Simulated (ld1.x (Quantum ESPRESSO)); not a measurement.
**A TM potential for iodine, from input to tests**

Aim: build the potential from the settings below, then test how well it stands in for the atom: other configurations, scattering, ghost states and the plane-wave cutoff that it needs.

Method: ld1.x (Quantum ESPRESSO) 7.5, PBE, scalar-relativistic.

## 1. The design

Typed settings, in words:

```
element                 : iodine (I, Z = 53)
type                    : norm-conserving Troullier–Martins (Kleinman–Bylander form)
frozen core             : [Kr]
valence charge          : 17
reference configuration : 4d10 5s2 5p5
partial waves           : 5p (bound): rc 2.05 bohr; 4d (bound): rc 1.30 bohr; 5s (bound): rc 1.70 bohr
local potential         : the s channel
core correction         : Bessel-smoothed model core inside 0.80 bohr
```

The outer shells as boxes (Hund's rule for the drawing; the calculation is spin-unpolarised):

```
[Kr] core
4d [↑↓][↑↓][↑↓][↑↓][↑↓]
5s [↑↓]
5p [↑↓][↑↓][↑ ]
```

An earlier all-electron run gives the scale for the radii.

All-electron outer shells of the reference configuration (PBE, scalar-relativistic, ld1.x):

```json
{"shell": "4s", "level (eV)": "-180.60", "outermost node (bohr)": "0.37", "outermost maximum (bohr)": "0.68"}
{"shell": "4p", "level (eV)": "-127.57", "outermost node (bohr)": "0.37", "outermost maximum (bohr)": "0.72"}
{"shell": "4d", "level (eV)": "-50.28", "outermost node (bohr)": "0.35", "outermost maximum (bohr)": "0.78"}
{"shell": "5s", "level (eV)": "-17.41", "outermost node (bohr)": "0.88", "outermost maximum (bohr)": "1.70"}
{"shell": "5p", "level (eV)": "-7.09", "outermost node (bohr)": "0.96", "outermost maximum (bohr)": "2.02"}
```

## 2. Generating the potential

Contents of I.in:

```
 &input
   title='I', zed=53., rel=1, dft='PBE', iswitch=3,
   config='[Kr] 4d10 5s2 5p5',
   nld=3, rlderiv=2.25, eminld=-6.0, emaxld=5.0, deld=0.02
 /
 &inputp
   pseudotype=2, tm=.true., lloc=0,
   nlcc=.true., new_core_ps=.true., rcore=0.80,
   file_pseudopw='I.UPF', file_wfcaegen='ae.wfc', file_wfcncgen='nc.wfc', file_beta='beta', file_chi='chi'
 /
3
5P  2  1   5.00   0.00  2.05  2.05  0.0
4D  3  2  10.00   0.00  1.30  1.30  0.0
5S  1  0   2.00   0.00  1.70  1.70  0.0
 &test
   configts(1)='4d10 5s2 5p5'
 /
```

Command:

```console
$ ld1.x < I.in > I.out
```

Output in I.out (without the banner and most projector matrices):

```text
     Program LD1 v.7.5
     --------------------------- All-electron run ----------------------------

     I
     scalar relativistic calculation

     atomic number is 53.00
     dft =PBE   lsd =0 sic =0 latt =0  beta=0.20 tr2=1.0E-14
     Exchange-correlation= PBE
                           (   1   4   3   4   0   0   0)
     mesh =1247 r(mesh) =  99.95380 a.u. xmin = -7.00 dx = 0.01250
     1 Ry =  13.60569312 eV, c = 137.03599908

     n l     nl                  e(Ry)          e(Ha)          e(eV)
     1 0     1S 1( 2.00)     -2424.3583     -1212.1792    -32985.0753
     2 0     2S 1( 2.00)      -374.5694      -187.2847     -5096.2757
     2 1     2P 1( 6.00)      -336.1798      -168.0899     -4573.9590
     3 0     3S 1( 2.00)       -75.5998       -37.7999     -1028.5883
     3 1     3P 1( 6.00)       -63.1611       -31.5805      -859.3504
     4 0     4S 1( 2.00)       -13.2735        -6.6367      -180.5947
     4 1     4P 1( 6.00)        -9.3762        -4.6881      -127.5694
     3 2     3D 1(10.00)       -44.5378       -22.2689      -605.9680
     4 2     4D 1(10.00)        -3.6954        -1.8477       -50.2791
     5 0     5S 1( 2.00)        -1.2794        -0.6397       -17.4072
     5 1     5P 1( 5.00)        -0.5208        -0.2604        -7.0858

     final scf error:  6.9E-15 reached in  24 iterations

     Etot =  -14232.800439 Ry,   -7116.400219 Ha, -193647.115053 eV

     Ekin =   14939.887313 Ry,    7469.943657 Ha,  203267.522078 eV
     Encl =  -34438.631382 Ry,  -17219.315691 Ha, -468561.450163 eV
     Eh   =    5627.968328 Ry,    2813.984164 Ha,   76572.409982 eV
     Exc  =    -362.024698 Ry,    -181.012349 Ha,   -4925.596949 eV

     normalization and overlap integrals

     s(1S/1S) =  1.000000  <r> =   0.0272  <r2> =    0.0010  r(max) =   0.0175
     s(2S/2S) =  1.000000  <r> =   0.1172  <r2> =    0.0162  r(max) =   0.0995
     s(2P/2P) =  1.000000  <r> =   0.1025  <r2> =    0.0128  r(max) =   0.0794
     s(3S/3S) =  1.000000  <r> =   0.3141  <r2> =    0.1127  r(max) =   0.2843
     s(3P/3P) =  1.000000  <r> =   0.3121  <r2> =    0.1130  r(max) =   0.2807
     s(4S/4S) =  1.000000  <r> =   0.7400  <r2> =    0.6185  r(max) =   0.6820
     s(4P/4P) =  1.000000  <r> =   0.7920  <r2> =    0.7147  r(max) =   0.7169
     s(3D/3D) =  1.000000  <r> =   0.2886  <r2> =    0.0986  r(max) =   0.2327
     s(4D/4D) =  1.000000  <r> =   0.9213  <r2> =    0.9944  r(max) =   0.7825
     s(5S/5S) =  1.000000  <r> =   1.9657  <r2> =    4.3827  r(max) =   1.6984
     s(5P/5P) =  1.000000  <r> =   2.4752  <r2> =    7.0926  r(max) =   2.0233

     ------------------------ End of All-electron run ------------------------

     --------------------- Generating NC pseudopotential ---------------------

      Generating local pot.: lloc=0, matching radius rcloc =   1.7000

      Computing core charge for nlcc:

       r > 0.80 : true rho core
      Core charge pseudized with two Bessel functions
      Integrated core pseudo-charge :  11.92

      Wfc   5P  rcut= 2.074  Using Troullier-Martins method

      Wfc   4D  rcut= 1.290  Using Troullier-Martins method

     ------------------- End of pseudopotential generation -------------------

     [... the all-electron block is printed once more ...]


     Computing logarithmic derivative in   2.25011
     Computing logarithmic derivative in   2.25011
     Computing the partial wave expansion
       no projector for channel:   0
     R is outside the sphere for l=    1 j= 0.00
     R is outside the sphere for l=    2 j= 0.00

     ---------------------- Testing the pseudopotential ----------------------

     I
     scalar relativistic calculation

     atomic number is 53.00   valence charge is 17.00
     dft =PBE   lsd =0 sic =0 latt =0  beta=0.20 tr2=1.0E-14
     mesh =1247 r(mesh) =  99.95380 xmin = -7.00 dx = 0.01250

     n l     nl             e AE (Ry)        e PS (Ry)    De AE-PS (Ry)
     3 2     4D   1(10.00)       -3.69545       -3.69547        0.00003
     1 0     5S   1( 2.00)       -1.27940       -1.27941        0.00001
     2 1     5P   1( 5.00)       -0.52079       -0.52080        0.00000

     eps = 5.4E-15  iter = 15

     Etot =  -14232.800439 Ry,   -7116.400219 Ha, -193647.115053 eV
     Etotps =  -248.989247 Ry,    -124.494623 Ha,   -3387.671285 eV

     Ekin =     142.616472 Ry,      71.308236 Ha,    1940.395952 eV
     Encl =    -330.494414 Ry,    -165.247207 Ha,   -4496.605571 eV
     Ehrt =     183.302366 Ry,      91.651183 Ha,    2493.955738 eV
     Ecxc =     -57.624992 Ry,     -28.812496 Ha,    -784.027963 eV
     (Ecc =     -27.537723 Ry,     -13.768861 Ha,    -374.669805 eV)
     Epseu=    -186.788679 Ry,     -93.394339 Ha,   -2541.389442 eV

     ---------------------- End of pseudopotential test ----------------------
```

Run time: 1.9 s. Hardware: 1 thread of Neoverse-N1, shared host. This counts the later configuration tests of the new file too.

Partial waves on a coarse radial grid (AE all-electron, PS pseudo):

| r (bohr) | 5p AE | 5p PS |
| --- | --- | --- |
| 0.103 | -0.0564 | 0.0026 |
| 0.205 | 0.2069 | 0.0102 |
| 0.308 | 0.1189 | 0.0233 |
| 0.410 | -0.1088 | 0.0418 |
| 0.513 | -0.2797 | 0.0665 |
| 0.615 | -0.3350 | 0.0973 |
| 0.718 | -0.2920 | 0.1353 |
| 0.820 | -0.1871 | 0.1800 |
| 0.923 | -0.0512 | 0.2321 |
| 1.025 | 0.0901 | 0.2901 |
| 1.128 | 0.2253 | 0.3535 |
| 1.230 | 0.3443 | 0.4190 |
| 1.332 | 0.4454 | 0.4839 |
| 1.435 | 0.5287 | 0.5457 |
| 1.538 | 0.5941 | 0.6001 |
| 1.640 | 0.6427 | 0.6443 |
| 1.743 | 0.6773 | 0.6776 |
| 1.845 | 0.6992 | 0.6992 |
| 1.948 | 0.7106 | 0.7106 |
| 2.050 | 0.7131 | 0.7131 |
| 2.153 | 0.7082 | 0.7082 |
| 2.255 | 0.6975 | 0.6975 |
| 2.358 | 0.6820 | 0.6820 |
| 2.460 | 0.6630 | 0.6630 |
| 2.562 | 0.6413 | 0.6413 |
| 2.665 | 0.6174 | 0.6174 |

## 3. Testing the new file in other configurations

Contents of I.test.in:

```
 &input
   title='I', zed=53., rel=1, dft='PBE', iswitch=2,
   config='[Kr] 4d10 5s2 5p5'
 /
 &test
   file_pseudo='I.UPF', nconf=8,
   configts(1)='4d10 5s2 5p5',
   configts(2)='4d10 5s2 5p4',
   configts(3)='4d10 5s2 5p3',
   configts(4)='4d10 5s2 5p2',
   configts(5)='4d10 5s2 5p5.3',
   configts(6)='4d10 5s1 5p6',
   configts(7)='4d9 5s2 5p5',
   configts(8)='4d9 5s2 5p6'
 /
```

Command:

```console
$ ld1.x < I.test.in > I.test.out
```

I.test.out, the pseudopotential blocks:

```text
     ---------------------- Testing the pseudopotential ----------------------

     I
     scalar relativistic calculation

     atomic number is 53.00   valence charge is 17.00
     dft =PBE   lsd =0 sic =0 latt =0  beta=0.20 tr2=1.0E-14
     mesh =1247 r(mesh) =  99.95380 xmin = -7.00 dx = 0.01250

     n l     nl             e AE (Ry)        e PS (Ry)    De AE-PS (Ry)
     3 2     4D   1(10.00)       -3.69545       -3.69547        0.00003
     1 0     5S   1( 2.00)       -1.27940       -1.27941        0.00001
     2 1     5P   1( 5.00)       -0.52079       -0.52080        0.00000

     eps = 5.1E-15  iter = 15

     Etot =  -14232.800439 Ry,   -7116.400219 Ha, -193647.115053 eV
     Etotps =  -248.989247 Ry,    -124.494624 Ha,   -3387.671286 eV

     Ekin =     142.616472 Ry,      71.308236 Ha,    1940.395951 eV
     Encl =    -330.494414 Ry,    -165.247207 Ha,   -4496.605571 eV
     Ehrt =     183.302366 Ry,      91.651183 Ha,    2493.955738 eV
     Ecxc =     -57.624992 Ry,     -28.812496 Ha,    -784.027963 eV
     (Ecc =     -27.537723 Ry,     -13.768861 Ha,    -374.669805 eV)
     Epseu=    -186.788679 Ry,     -93.394339 Ha,   -2541.389441 eV

     ---------------------- End of pseudopotential test ----------------------

     ---------------------- Testing the pseudopotential ----------------------

     I
     [...]
     n l     nl             e AE (Ry)        e PS (Ry)    De AE-PS (Ry)
     3 2     4D   1(10.00)       -4.39627       -4.39112       -0.00515  !
     1 0     5S   1( 2.00)       -1.92933       -1.92869       -0.00064
     2 1     5P   1( 4.00)       -1.12812       -1.12779       -0.00033

     eps = 9.6E-17  iter = 16

     Etot =  -14231.982320 Ry,   -7115.991160 Ha, -193635.983973 eV
     Etotps =  -248.171046 Ry,    -124.085523 Ha,   -3376.539100 eV
     dEtot_ae =       0.818119 Ry
     dEtot_ps =       0.818201 Ry,   Delta E=      -0.000081 Ry

     [...]
     ---------------------- End of pseudopotential test ----------------------

     ---------------------- Testing the pseudopotential ----------------------

     I
     [...]
     n l     nl             e AE (Ry)        e PS (Ry)    De AE-PS (Ry)
     3 2     4D   1(10.00)       -5.18798       -5.17504       -0.01294  !
     1 0     5S   1( 2.00)       -2.64620       -2.64463       -0.00157
     2 1     5P   1( 3.00)       -1.79929       -1.79842       -0.00087

     eps = 8.2E-15  iter = 14

     Etot =  -14230.523651 Ry,   -7115.261826 Ha, -193616.137782 eV
     Etotps =  -246.712573 Ry,    -123.356286 Ha,   -3356.695555 eV
     dEtot_ae =       2.276787 Ry
     dEtot_ps =       2.276674 Ry,   Delta E=       0.000113 Ry

     [...]
     ---------------------- End of pseudopotential test ----------------------

     ---------------------- Testing the pseudopotential ----------------------

     I
     [...]
     n l     nl             e AE (Ry)        e PS (Ry)    De AE-PS (Ry)
     3 2     4D   1(10.00)       -6.05451       -6.03151       -0.02299  !
     1 0     5S   1( 2.00)       -3.41498       -3.41242       -0.00257
     2 1     5P   1( 2.00)       -2.52054       -2.51912       -0.00142

     eps = 9.0E-15  iter = 11

     Etot =  -14228.368071 Ry,   -7114.184035 Ha, -193586.809613 eV
     Etotps =  -244.557551 Ry,    -122.278776 Ha,   -3327.374991 eV
     dEtot_ae =       4.432368 Ry
     dEtot_ps =       4.431696 Ry,   Delta E=       0.000672 Ry

     [...]
     ---------------------- End of pseudopotential test ----------------------

     ---------------------- Testing the pseudopotential ----------------------

     I
     [...]
     n l     nl             e AE (Ry)        e PS (Ry)    De AE-PS (Ry)
     3 2     4D   1(10.00)       -3.50690       -3.50795        0.00105
     1 0     5S   1( 2.00)       -1.10122       -1.10135        0.00013
     2 1     5P   1( 5.30)       -0.35438       -0.35443        0.00005

     eps = 5.1E-15  iter = 15

     Etot =  -14232.931472 Ry,   -7116.465736 Ha, -193648.897846 eV
     Etotps =  -249.120322 Ry,    -124.560161 Ha,   -3389.454651 eV
     dEtot_ae =      -0.131033 Ry
     dEtot_ps =      -0.131075 Ry,   Delta E=       0.000042 Ry

     [...]
     ---------------------- End of pseudopotential test ----------------------

     ---------------------- Testing the pseudopotential ----------------------

     I
     [...]
     n l     nl             e AE (Ry)        e PS (Ry)    De AE-PS (Ry)
     3 2     4D   1(10.00)       -3.79157       -3.79478        0.00322
     1 0     5S   1( 1.00)       -1.33222       -1.33244        0.00023
     2 1     5P   1( 6.00)       -0.55997       -0.55972       -0.00025

     eps = 4.4E-15  iter = 15

     Etot =  -14232.034993 Ry,   -7116.017496 Ha, -193636.700626 eV
     Etotps =  -248.223513 Ry,    -124.111757 Ha,   -3377.252948 eV
     dEtot_ae =       0.765446 Ry
     dEtot_ps =       0.765734 Ry,   Delta E=      -0.000287 Ry

     [...]
     ---------------------- End of pseudopotential test ----------------------

     ---------------------- Testing the pseudopotential ----------------------

     I
     [...]
     n l     nl             e AE (Ry)        e PS (Ry)    De AE-PS (Ry)
     3 2     4D   1( 9.00)       -4.89422       -4.96434        0.07011  !
     1 0     5S   1( 2.00)       -2.08844       -2.08567       -0.00277
     2 1     5P   1( 5.00)       -1.23376       -1.22688       -0.00688  !

     eps = 8.5E-15  iter = 15

     Etot =  -14228.519390 Ry,   -7114.259695 Ha, -193588.868420 eV
     Etotps =  -244.671022 Ry,    -122.335511 Ha,   -3328.918838 eV
     dEtot_ae =       4.281049 Ry
     dEtot_ps =       4.318225 Ry,   Delta E=      -0.037177 Ry

     [...]
     ---------------------- End of pseudopotential test ----------------------

     ---------------------- Testing the pseudopotential ----------------------

     I
     [...]
     n l     nl             e AE (Ry)        e PS (Ry)    De AE-PS (Ry)
     3 2     4D   1( 9.00)       -4.16832       -4.24704        0.07872  !
     1 0     5S   1( 2.00)       -1.41343       -1.41347        0.00004
     2 1     5P   1( 6.00)       -0.59878       -0.59465       -0.00414

     eps = 6.2E-15  iter = 25

     Etot =  -14229.429642 Ry,   -7114.714821 Ha, -193601.253019 eV
     Etotps =  -245.576042 Ry,    -122.788021 Ha,   -3341.232269 eV
     dEtot_ae =       3.370797 Ry
     dEtot_ps =       3.413205 Ry,   Delta E=      -0.042407 Ry

     [...]
     ---------------------- End of pseudopotential test ----------------------
```

Energies count from the reference configuration 4d10 5s2 5p5; the error is all-electron less pseudo.

```csv
valence configuration,charge,ΔE all-electron (eV),error AE − PS (meV)
4d10 5s2 5p4,+1,11.131,-1.1
4d10 5s2 5p3,+2,30.977,+1.5
4d10 5s2 5p2,+3,60.305,+9.1
4d10 5s2 5p5.3,-0.3,-1.783,+0.6
4d10 5s1 5p6,0,10.414,-3.9
4d9 5s2 5p5,+1,58.247,-506
4d9 5s2 5p6,0,45.862,-577
```

## 4. Scattering by logarithmic derivatives

Taken from the files of the generation run. The phase is arctan(r·u′/u) with u = r·R, unwrapped, with energies in Ry. A pole is an energy at which the radial function vanishes at the test radius. The pseudo phase is shifted by a multiple of π to meet the all-electron one at the reference energy. Levels narrower than the energy grid can be missing from the poles. The last column is the largest difference on the grid between −1 and +1 Ry.

```tsv
channel	radius (bohr)	reference (Ry)	poles AE	poles PS	window around the reference with phases within 0.05 rad (Ry)	largest difference near zero (rad)
s	2.25	-1.28	0.55	0.51	below 3.2	0.006
p	2.25	-0.52	2.19	2.10	below 4.8	0.004
d	2.25	-3.70	-3.62	-3.62	below -0.2	0.234
```

Phases (rad) along the scan:

| E (Ry) | d AE | d PS | s AE | s PS |
| --- | --- | --- | --- | --- |
| -6.00 | 1.379 | 1.379 | 1.349 | 1.348 |
| -5.48 | 1.367 | 1.368 | 1.332 | 1.331 |
| -4.96 | 1.350 | 1.351 | 1.310 | 1.309 |
| -4.44 | 1.320 | 1.322 | 1.282 | 1.280 |
| -3.92 | 1.170 | 1.174 | 1.242 | 1.240 |
| -3.40 | -1.721 | -1.719 | 1.180 | 1.178 |
| -2.88 | -1.789 | -1.785 | 1.072 | 1.069 |
| -2.36 | -1.825 | -1.819 | 0.837 | 0.833 |
| -1.84 | -1.860 | -1.852 | 0.163 | 0.159 |
| -1.32 | -1.904 | -1.890 | -0.866 | -0.866 |
| -0.80 | -1.965 | -1.940 | -1.281 | -1.282 |
| -0.28 | -2.057 | -2.012 | -1.446 | -1.448 |
| 0.24 | -2.220 | -2.123 | -1.534 | -1.538 |
| 0.76 | -2.553 | -2.319 | -1.593 | -1.598 |
| 1.28 | -3.242 | -2.704 | -1.638 | -1.647 |
| 1.80 | -3.946 | -3.363 | -1.678 | -1.691 |
| 2.32 | -4.294 | -3.943 | -1.718 | -1.738 |
| 2.84 | -4.462 | -4.249 | -1.761 | -1.795 |
| 3.36 | -4.559 | -4.410 | -1.814 | -1.875 |
| 3.88 | -4.623 | -4.505 | -1.887 | -2.010 |
| 4.40 | -4.669 | -4.569 | -1.999 | -2.302 |
| 4.92 | -4.706 | -4.614 | -2.204 | -3.067 |

## 5. Cutoff and ghost test in a Bessel basis

This step uses the generator's waves and projectors in a separate script. Basis: spherical Bessel functions vanishing at 20 bohr, q² up to the cutoff; potential fixed at the reference.

All-electron valence levels (Ry): 5p -0.5208, 4d -3.6955, 5s -1.2794. The lowest levels of each channel (Ry) by cutoff; the last column sums, over occupied levels, occupation times the distance from the level at 400 Ry. A positive value at high cutoff is not a bound level.

| cutoff (Ry) | p #1 | d #1 | s #1 | f #1 | Σ f·Δε (mRy) |
| --- | --- | --- | --- | --- | --- |
| 8 | -0.4924 | 0.0097 | -1.1992 | 0.1154 | 37354.3 |
| 21 | -0.5200 | -0.3744 | -1.2675 | 0.1154 | 33238.6 |
| 45 | -0.5208 | -2.7410 | -1.2789 | 0.1154 | 9546.4 |
| 70 | -0.5208 | -3.6027 | -1.2794 | 0.1154 | 927.8 |
| 110 | -0.5208 | -3.6946 | -1.2794 | 0.1154 | 8.9 |
| 120 | -0.5208 | -3.6951 | -1.2794 | 0.1154 | 4.1 |
| 180 | -0.5208 | -3.6954 | -1.2794 | 0.1154 | 0.9 |
| 230 | -0.5208 | -3.6955 | -1.2794 | 0.1154 | 0.0 |
| 400 | -0.5208 | -3.6955 | -1.2794 | 0.1154 | 0.0 |

The sum stays within 10 mRy from 110 Ry and within 1 mRy from 180 Ry. The sum leaves out empty levels, which can need more. Ghost test: no level below the all-electron spectrum of its channel (p, d, s, f tested).

## 6. Outcome

| quantity | value |
| --- | --- |
| cutoffs for 10 and 1 mRy, occupied levels | 110 Ry and 180 Ry |
| bound ghosts | none found |
| largest test error (AE − PS) | -577 meV, for 4d9 5s2 5p6 |
| largest phase difference near zero energy, channels read | 0.234 rad |

In words: The worst unpolarised test, 4d9 5s2 5p6, is off by 577 meV on 45.9 eV; by total energies transferability rates as poor. That test lies far up in energy; among those under 40 eV, nearer to bonding, the largest error is 3.9 meV. It counts as hard, with 110 Ry needed at the looser tolerance. The slowest occupied level is 4d: taken alone it needs 110 Ry to come within 1 mRy, against 40 Ry for 5s. It is free of bound ghosts as far as tested. Of the channels read, d scatters worst near zero energy, by up to 0.23 rad. These are tests on the free atom; a crystal test is still owed.
